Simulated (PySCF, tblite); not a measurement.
# CrH₂S₂ (quintet): changes of charge

What do calculations give for the changes of charge of CrH₂S₂ (quintet) (`[SH][Cr][SH]`)?

Programs: tblite 0.8.0 and PySCF 2.14.0, with routines of our own; each step states its level. All values are computed. Atoms count from 0.

## 1. The system as given

5 atoms, charge 0, multiplicity 5; geometry from: start built from the parent or by distance geometry.

## 2. Relaxing the molecule with GFN2-xTB

The job: settings as JSON, then the geometry in Å.

```
{"job": {"kind": "relax", "xc": "GFN2-xTB", "basis": "xTB"}, "charge": 0, "multiplicity": 5}
Cr     0.022300    -0.004300    -0.007100
S     -0.051700     0.052700     2.193800
H      1.203200     0.510200     2.453700
S      0.036200    -0.030000    -2.241100
H     -1.192700    -0.522800    -2.433800
```

Started as:

```sh
$ OMP_NUM_THREADS=1 python redox_run.py task.json out
```

One launch serves the whole session: the jobs run in the order shown.

The log of the run:

```text
step      E/eV     max force
  0    -257.00735    0.504
  1    -257.01336    0.257
  2    -257.01546    0.037
  3    -257.01550    0.019
  4    -257.01553    0.015
  5    -257.01554    0.015
  6    -257.01557    0.030
  7    -257.01563    0.043
  8    -257.01572    0.047
  9    -257.01579    0.031
 10    -257.01582    0.015
 11    -257.01583    0.015
 12    -257.01584    0.018
 13    -257.01586    0.021
 14    -257.01588    0.016
 15    -257.01589    0.014
 16    -257.01590    0.013
 17    -257.01591    0.013
 18    -257.01592    0.012
 19    -257.01593    0.007
```

Step by step:

```
step  energy from step 0 (eV)  largest force (eV/Å)
   0                   0.0000                0.5041
   1                  -0.0060                0.2574
   2                  -0.0081                0.0373
   3                  -0.0082                0.0188
   4                  -0.0082                0.0148
   5                  -0.0082                0.0153
   6                  -0.0082                0.0302
   7                  -0.0083                0.0434
   8                  -0.0084                0.0469
   9                  -0.0084                0.0310
  10                  -0.0085                0.0152
  11                  -0.0085                0.0149
  12                  -0.0085                0.0181
  13                  -0.0085                0.0210
  14                  -0.0085                0.0164
  15                  -0.0085                0.0140
  16                  -0.0086                0.0134
  17                  -0.0086                0.0132
  18                  -0.0086                0.0124
  19                  -0.0086                0.0071
```

Close pairs (by a distance rule), those that changed most:

```
  bond  before (Å)  after (Å)  change (Å)
 S1–H2       1.361      1.336      -0.025
Cr0–S1       2.203      2.220      +0.017
Cr0–S3       2.234      2.220      -0.015
 S3–H4       1.338      1.336      -0.002
```

The final coordinates are the input of the step that follows.

## 3. Vibrational analysis with GFN2-xTB

The job: settings as JSON, then the geometry in Å.

```
{"job": {"kind": "ir", "xc": "GFN2-xTB", "basis": "xTB"}, "charge": 0, "multiplicity": 5}
Cr     0.009222    -0.004820    -0.008420
S     -0.032840     0.044676     2.210854
H      1.193545     0.519657     2.443218
S      0.039305    -0.043944    -2.227491
H     -1.191988    -0.509853    -2.452532
```

The log of the run:

```text
mode    cm-1     km/mol
  1      10.5     27.01
  2      79.3     16.59
  3     281.7     67.83
  4     289.5      0.05
  5     417.6     91.85
  6     428.8      3.18
  7     462.3      0.00
  8    2352.6    219.55
  9    2361.1      0.27
ZPE 39.975  H(298)-E 58.821  G(298)-E -41.381 kJ/mol  S 336.08 J/(mol K)
```

Which atoms move in the most intense modes:

```
cm⁻¹  km/mol                       atoms
  10    27.0  Cr0 56 %, S3 21 %, S1 21 %
  79    16.6  Cr0 54 %, S3 20 %, S1 20 %
 282    67.8            H2 48 %, H4 48 %
 418    91.8  Cr0 42 %, S3 22 %, S1 21 %
 429     3.2  H2 40 %, H4 39 %, Cr0 15 %
2353   219.6            H4 52 %, H2 45 %
2361     0.3            H2 52 %, H4 45 %
```

## 4. Relaxing the molecule at PBE-D3(BJ)/def2-SVP

The job: settings as JSON, then the geometry in Å.

```
{"job": {"xc": "PBE", "basis": "def2-SVP", "d3": "d3bj", "grid": 1, "kind": "geom"}, "charge": 0, "multiplicity": 5}
Cr     0.009222    -0.004820    -0.008420
S     -0.032840     0.044676     2.210854
H      1.193545     0.519657     2.443218
S      0.039305    -0.043944    -2.227491
H     -1.191988    -0.509853    -2.452532
```

The log of the run:

```text
step   0  E = -1841.14502296  max force = 0.016155
step   1  E = -1841.14698992  max force = 0.004647
step   2  E = -1841.14711860  max force = 0.000418
step   3  E = -1841.14712497  max force = 0.000103
optimisation converged
```

Wall time 58 s (1 thread of Arm Neoverse N1, shared host).

The steps of the relaxation:

```
step  energy from step 0 (eV)  largest force component (eV/Å)
   0                   0.0000                          0.8307
   1                  -0.0535                          0.2390
   2                  -0.0570                          0.0215
   3                  -0.0572                          0.0053
```

Close pairs (by a distance rule), those that changed most:

```
  bond  before (Å)  after (Å)  change (Å)
Cr0–S3       2.220      2.264      +0.044
Cr0–S1       2.220      2.264      +0.044
 S1–H2       1.336      1.368      +0.033
 S3–H4       1.336      1.368      +0.033
```

The next job starts from the end point, and lists it.

```
                         at the end point                value
  point group (found at 0.08 Å tolerance)                  C2h
rotational constants (GHz, main isotopes)  139.1, 1.490, 1.475
                        dipole moment (D)                 0.02
                                     ⟨S²⟩                6.173
```

## 5. Single point (CrH₂S₂ (quintet)): wB97X-D3(BJ)/ma-def2-SVP

Geometry: PBE-D3(BJ)/def2-SVP.

The job: settings as JSON, then the geometry in Å.

```
{"job": {"kind": "sp", "xc": "wB97X", "basis": "ma-def2-SVP", "d3": "d3bj", "grid": 2}, "charge": 0, "multiplicity": 5}
Cr     0.006526    -0.004787    -0.006685
S     -0.142813     0.036233     2.252096
H      1.127045     0.516957     2.420078
S      0.148409    -0.031489    -2.266186
H     -1.122644    -0.510058    -2.431407
```

The log of the run:

```text
coarse grid: 25032 points
cycle   1  E = -1841.5062652406  dE = -3.925e-01  |g| = 5.646e-01  |ddm| = 3.640e+00
cycle   2  E = -1841.3387009980  dE =  1.676e-01  |g| = 8.274e-01  |ddm| = 2.439e+00
cycle   3  E = -1841.7051190425  dE = -3.664e-01  |g| = 6.305e-02  |ddm| = 1.841e+00
cycle   4  E = -1841.7125409665  dE = -7.422e-03  |g| = 3.176e-02  |ddm| = 2.058e-01
cycle   5  E = -1841.7142387088  dE = -1.698e-03  |g| = 1.182e-02  |ddm| = 1.071e-01
cycle   6  E = -1841.7148593797  dE = -6.207e-04  |g| = 5.193e-03  |ddm| = 6.411e-02
cycle   7  E = -1841.7149674254  dE = -1.080e-04  |g| = 2.812e-03  |ddm| = 2.516e-02
cycle   8  E = -1841.7150020226  dE = -3.460e-05  |g| = 1.703e-03  |ddm| = 1.285e-02
cycle   9  E = -1841.7150239520  dE = -2.193e-05  |g| = 7.733e-04  |ddm| = 1.707e-02
cycle  10  E = -1841.7150256970  dE = -1.745e-06  |g| = 1.125e-04  |ddm| = 6.134e-03
final grid: 47496 points
cycle  11  E = -1841.7150325041  dE = -2.914e-08  |g| = 1.273e-04  |ddm| = 6.400e-04
cycle  12  E = -1841.7150325146  dE = -1.050e-08  |g| = 1.246e-04  |ddm| = 7.917e-04
cycle  13  E = -1841.7150325275  dE = -1.293e-08  |g| = 4.502e-05  |ddm| = 3.853e-04
cycle  14  E = -1841.7150325398  dE = -1.231e-08  |g| = 1.785e-05  |ddm| = 3.826e-04
cycle  15  E = -1841.7150325420  dE = -2.203e-09  |g| = 8.929e-06  |ddm| = 1.466e-04
converged SCF energy = -1841.7150325420
```

It took 45 s on 1 thread of Arm Neoverse N1, shared host.

## 6. Single point (CrH2S2+ (quartet)): wB97X-D3(BJ)/ma-def2-SVP

Geometry: PBE-D3(BJ)/def2-SVP, that of another charge or spin state.

The job: settings as JSON, then the geometry in Å.

```
{"job": {"kind": "sp", "xc": "wB97X", "basis": "ma-def2-SVP", "d3": "d3bj", "grid": 2}, "charge": 1, "multiplicity": 4}
Cr     0.006526    -0.004787    -0.006685
S     -0.142813     0.036233     2.252096
H      1.127045     0.516957     2.420078
S      0.148409    -0.031489    -2.266186
H     -1.122644    -0.510058    -2.431407
```

The log of the run:

```text
final grid: 47496 points
cycle   1  E = -1841.3756255226  dE = -1.039e-06  |g| = 3.597e-04  |ddm| = 2.115e-03
cycle   2  E = -1841.3756266042  dE = -1.082e-06  |g| = 3.678e-04  |ddm| = 2.151e-03
cycle   3  E = -1841.3756233259  dE =  3.278e-06  |g| = 3.591e-04  |ddm| = 6.670e-03
cycle   4  E = -1841.3756087645  dE =  1.456e-05  |g| = 4.195e-04  |ddm| = 3.919e-02
cycle   5  E = -1841.3756052880  dE =  3.477e-06  |g| = 3.835e-04  |ddm| = 1.585e-02
cycle   6  E = -1841.3756042300  dE =  1.058e-06  |g| = 2.419e-04  |ddm| = 7.732e-03
cycle   7  E = -1841.3756035084  dE =  7.217e-07  |g| = 1.469e-04  |ddm| = 8.669e-03
cycle   8  E = -1841.3756031305  dE =  3.779e-07  |g| = 9.080e-05  |ddm| = 8.047e-03
cycle   9  E = -1841.3756030472  dE =  8.324e-08  |g| = 6.270e-05  |ddm| = 6.941e-03
cycle  10  E = -1841.3756030770  dE = -2.972e-08  |g| = 7.732e-05  |ddm| = 2.103e-03
cycle  11  E = -1841.3756031126  dE = -3.560e-08  |g| = 3.702e-05  |ddm| = 8.877e-04
cycle  12  E = -1841.3756031331  dE = -2.059e-08  |g| = 1.992e-05  |ddm| = 1.461e-03
cycle  13  E = -1841.3756031369  dE = -3.762e-09  |g| = 8.951e-06  |ddm| = 3.279e-04
converged SCF energy = -1841.3756031369
```

Wall time 81 s (1 thread of Arm Neoverse N1, shared host).

## 7. Optimising the geometry with GFN2-xTB

This step treats CrH₂S₂+ (quartet).

The job: settings as JSON, then the geometry in Å.

```
{"job": {"kind": "relax", "xc": "GFN2-xTB", "basis": "xTB"}, "charge": 1, "multiplicity": 4}
Cr     0.022800    -0.010900    -0.012000
S     -0.153500     0.044900     2.229100
H      1.144500     0.509300     2.423300
S      0.145900    -0.016900    -2.286800
H     -1.125900    -0.513900    -2.420100
```

The log of the run:

```text
step      E/eV     max force
  0    -244.29092    0.920
  1    -244.32026    0.777
  2    -244.36394    0.650
  3    -244.37504    0.493
  4    -244.39040    0.187
  5    -244.39164    0.187
  6    -244.39745    0.332
  7    -244.34614    1.664
  8    -244.42232    0.857
  9    -244.44082    1.069
 10    -244.40181    1.697
 11    -244.48805    1.364
 12    -244.51392    1.348
 13    -244.76748    1.049
 14    -244.81157    0.852
 15    -244.83976    0.517
 16    -244.85395    0.321
 17    -244.85877    0.347
 18    -244.88175    0.541
 19    -244.94206    1.168
 20    -244.96814    1.249
 21    -245.01900    0.857
 22    -245.04895    0.334
 23    -245.05327    0.119
 24    -245.05399    0.089
 25    -245.05494    0.104
 26    -245.05536    0.111
 27    -245.05736    0.151
 28    -245.05986    0.210
 29    -245.06357    0.225
 30    -245.06662    0.148
 31    -245.06775    0.041
 32    -245.06783    0.034
 33    -245.06788    0.034
 34    -245.06804    0.056
 35    -245.06841    0.095
 36    -245.06937    0.160
 37    -245.07095    0.211
 38    -245.07293    0.186
 39    -245.07653    0.077
 40    -245.07699    0.040
 41    -245.07722    0.037
 42    -245.07733    0.037
 43    -245.07732    0.060
 44    -245.07741    0.005
```

The steps of the relaxation: (not every step is listed) (the energy doesn't fall at every step)

```
step  energy from step 0 (eV)  largest force (eV/Å)
   0                   0.0000                0.9200
   1                  -0.0293                0.7770
   2                  -0.0730                0.6497
   3                  -0.0841                0.4932
   4                  -0.0995                0.1867
   5                  -0.1007                0.1866
   6                  -0.1065                0.3317
   7                  -0.0552                1.6643
   8                  -0.1314                0.8566
  11                  -0.1971                1.3639
  14                  -0.5206                0.8518
  17                  -0.5678                0.3471
  20                  -0.6772                1.2485
  23                  -0.7623                0.1191
  26                  -0.7644                0.1111
  29                  -0.7726                0.2251
  32                  -0.7769                0.0343
  35                  -0.7775                0.0948
  38                  -0.7820                0.1856
  39                  -0.7856                0.0766
  40                  -0.7861                0.0397
  41                  -0.7863                0.0366
  42                  -0.7864                0.0372
  43                  -0.7864                0.0602
  44                  -0.7865                0.0055
```

Distances of close pairs at the start and the end, largest changes first:

```
  bond  before (Å)  after (Å)  change (Å)
Cr0–S3       2.278      2.166      -0.112
Cr0–S1       2.249      2.167      -0.082
 S3–H4       1.372      1.331      -0.041
 S1–H2       1.392      1.362      -0.031
```

The next job starts from the end point, and lists it.

## 8. Harmonic vibrations with GFN2-xTB

The job: settings as JSON, then the geometry in Å.

```
{"job": {"kind": "ir", "xc": "GFN2-xTB", "basis": "xTB"}, "charge": 1, "multiplicity": 4}
Cr     0.781381     0.062180    -0.060852
S     -0.336011     0.136568     1.794128
H      0.835613     0.399986     2.436056
S      0.037859    -0.233114    -2.073714
H     -1.285074    -0.353057    -2.162093
```

The log of the run:

```text
mode    cm-1     km/mol
  1      63.9     13.72
  2     146.5     82.89
  3     255.3      6.75
  4     319.9      3.35
  5     370.6     49.66
  6     464.2      3.96
  7     492.5     35.19
  8    2164.3     65.52
  9    2403.1     22.70
ZPE 39.958  H(298)-E 58.148  G(298)-E -42.509 kJ/mol  S 337.61 J/(mol K)
```

Which atoms move in the most intense modes:

```
cm⁻¹  km/mol                       atoms
  64    13.7  Cr0 37 %, S1 26 %, S3 23 %
 146    82.9            H2 77 %, H4 21 %
 255     6.8            H4 67 %, H2 18 %
 371    49.7   H2 35 %, H4 26 %, S3 25 %
 464     4.0  Cr0 43 %, S1 31 %, S3 16 %
 492    35.2  H4 61 %, H2 15 %, Cr0 11 %
2164    65.5                     H2 97 %
2403    22.7                     H4 97 %
```

## 9. Relaxing the molecule at PBE-D3(BJ)/def2-SVP

This step treats CrH2S2+ (quartet).

The job: settings as JSON, then the geometry in Å.

```
{"job": {"xc": "PBE", "basis": "def2-SVP", "d3": "d3bj", "grid": 1, "kind": "geom"}, "charge": 1, "multiplicity": 4}
Cr     0.781381     0.062180    -0.060852
S     -0.336011     0.136568     1.794128
H      0.835613     0.399986     2.436056
S      0.037859    -0.233114    -2.073714
H     -1.285074    -0.353057    -2.162093
```

The log of the run:

```text
step   0  E = -1840.84836777  max force = 0.019957
step   1  E = -1840.85151925  max force = 0.002345
step   2  E = -1840.85343803  max force = 0.003527
step   3  E = -1840.85387357  max force = 0.002408
step   4  E = -1840.85410546  max force = 0.001342
step   5  E = -1840.85370820  max force = 0.002535
step   6  E = -1840.85407175  max force = 0.001233
step   7  E = -1840.85412102  max force = 0.000852
step   8  E = -1840.85401585  max force = 0.002044
step   9  E = -1840.85409407  max force = 0.001222
step  10  E = -1840.85414956  max force = 0.000678
step  11  E = -1840.85416586  max force = 0.000752
step  12  E = -1840.85420622  max force = 0.000873
step  13  E = -1840.85429070  max force = 0.001018
step  14  E = -1840.85439978  max force = 0.002215
step  15  E = -1840.85398620  max force = 0.009835
step  16  E = -1840.85447683  max force = 0.004801
step  17  E = -1840.85479888  max force = 0.003562
step  18  E = -1840.85542539  max force = 0.001612
step  19  E = -1840.85590062  max force = 0.002453
step  20  E = -1840.85628315  max force = 0.002254
step  21  E = -1840.85610665  max force = 0.003039
step  22  E = -1840.85626643  max force = 0.002418
step  23  E = -1840.85633700  max force = 0.000709
step  24  E = -1840.85633783  max force = 0.000757
step  25  E = -1840.85633795  max force = 0.000811
step  26  E = -1840.85633834  max force = 0.000777
optimisation converged
```

Wall time 3 min (1 thread of Arm Neoverse N1, shared host).

Along the way: (the energy doesn't fall at every step)

```
step  energy from step 0 (eV)  largest force component (eV/Å)
   0                   0.0000                          1.0262
   1                  -0.0858                          0.1206
   2                  -0.1380                          0.1814
   3                  -0.1498                          0.1238
   4                  -0.1561                          0.0690
   5                  -0.1453                          0.1304
   6                  -0.1552                          0.0634
   7                  -0.1566                          0.0438
   8                  -0.1537                          0.1051
   9                  -0.1558                          0.0628
  10                  -0.1573                          0.0349
  11                  -0.1578                          0.0387
  12                  -0.1589                          0.0449
  13                  -0.1612                          0.0523
  14                  -0.1641                          0.1139
  15                  -0.1529                          0.5057
  16                  -0.1662                          0.2469
  17                  -0.1750                          0.1832
  18                  -0.1920                          0.0829
  19                  -0.2050                          0.1261
  20                  -0.2154                          0.1159
  21                  -0.2106                          0.1563
  22                  -0.2149                          0.1243
  23                  -0.2169                          0.0365
  24                  -0.2169                          0.0389
  25                  -0.2169                          0.0417
  26                  -0.2169                          0.0400
```

Close pairs (by a distance rule), those that changed most:

```
  bond  before (Å)  after (Å)  change (Å)
 S3–H4       1.331      1.372      +0.041
 S1–H2       1.362      1.377      +0.015
Cr0–S3       2.166      2.179      +0.013
Cr0–S1       2.167      2.179      +0.012
```

The next job starts from the end point, and lists it.

```
                         at the end point                 value
  point group (found at 0.08 Å tolerance)                    C1
rotational constants (GHz, main isotopes)  10.157, 2.385, 1.966
                                     ⟨S²⟩                 4.038
```

## 10. Single point (CrH2S2 (quintet)): wB97X-D3(BJ)/ma-def2-SVP

Geometry: PBE-D3(BJ)/def2-SVP, that of another charge or spin state.

The job: settings as JSON, then the geometry in Å.

```
{"job": {"kind": "sp", "xc": "wB97X", "basis": "ma-def2-SVP", "d3": "d3bj", "grid": 2}, "charge": 0, "multiplicity": 5}
Cr     1.146923    -0.064330    -0.141557
S     -0.089527    -0.363570     1.627669
H      0.097239     0.931412     2.057353
S      0.008769    -0.608867    -1.918003
H     -1.133129     0.117266    -1.689711
```

The log of the run:

```text
coarse grid: 25032 points
cycle   1  E = -1841.2369774564  dE =  5.359e-03  |g| = 9.543e-01  |ddm| = 2.339e+00
cycle   2  E = -1837.3189205325  dE =  3.918e+00  |g| = 2.266e+00  |ddm| = 2.233e+01
cycle   3  E = -1841.6021441433  dE = -4.283e+00  |g| = 3.855e-01  |ddm| = 2.218e+01
cycle   4  E = -1841.6990879496  dE = -9.694e-02  |g| = 6.244e-02  |ddm| = 4.598e-01
cycle   5  E = -1841.7041493923  dE = -5.061e-03  |g| = 2.707e-02  |ddm| = 1.373e-01
cycle   6  E = -1841.7055455509  dE = -1.396e-03  |g| = 1.714e-02  |ddm| = 7.999e-02
cycle   7  E = -1841.7062562525  dE = -7.107e-04  |g| = 6.294e-03  |ddm| = 7.357e-02
cycle   8  E = -1841.7063777945  dE = -1.215e-04  |g| = 4.785e-03  |ddm| = 2.424e-02
cycle   9  E = -1841.7064285994  dE = -5.080e-05  |g| = 1.952e-03  |ddm| = 1.570e-02
cycle  10  E = -1841.7064473684  dE = -1.877e-05  |g| = 9.037e-04  |ddm| = 1.260e-02
cycle  11  E = -1841.7064506570  dE = -3.289e-06  |g| = 3.565e-04  |ddm| = 5.015e-03
final grid: 47496 points
cycle  12  E = -1841.7064222727  dE = -4.136e-07  |g| = 2.342e-04  |ddm| = 1.213e-03
cycle  13  E = -1841.7064224768  dE = -2.041e-07  |g| = 1.998e-04  |ddm| = 7.993e-04
cycle  14  E = -1841.7064225695  dE = -9.278e-08  |g| = 1.503e-04  |ddm| = 5.043e-04
cycle  15  E = -1841.7064227518  dE = -1.823e-07  |g| = 7.683e-05  |ddm| = 1.320e-03
cycle  16  E = -1841.7064227876  dE = -3.577e-08  |g| = 5.626e-05  |ddm| = 4.324e-04
cycle  17  E = -1841.7064228264  dE = -3.881e-08  |g| = 2.952e-05  |ddm| = 7.086e-04
cycle  18  E = -1841.7064228353  dE = -8.880e-09  |g| = 2.185e-05  |ddm| = 2.742e-04
converged SCF energy = -1841.7064228353
```

Wall time 48 s (1 thread of Arm Neoverse N1, shared host).

[end of part 1 of 2]
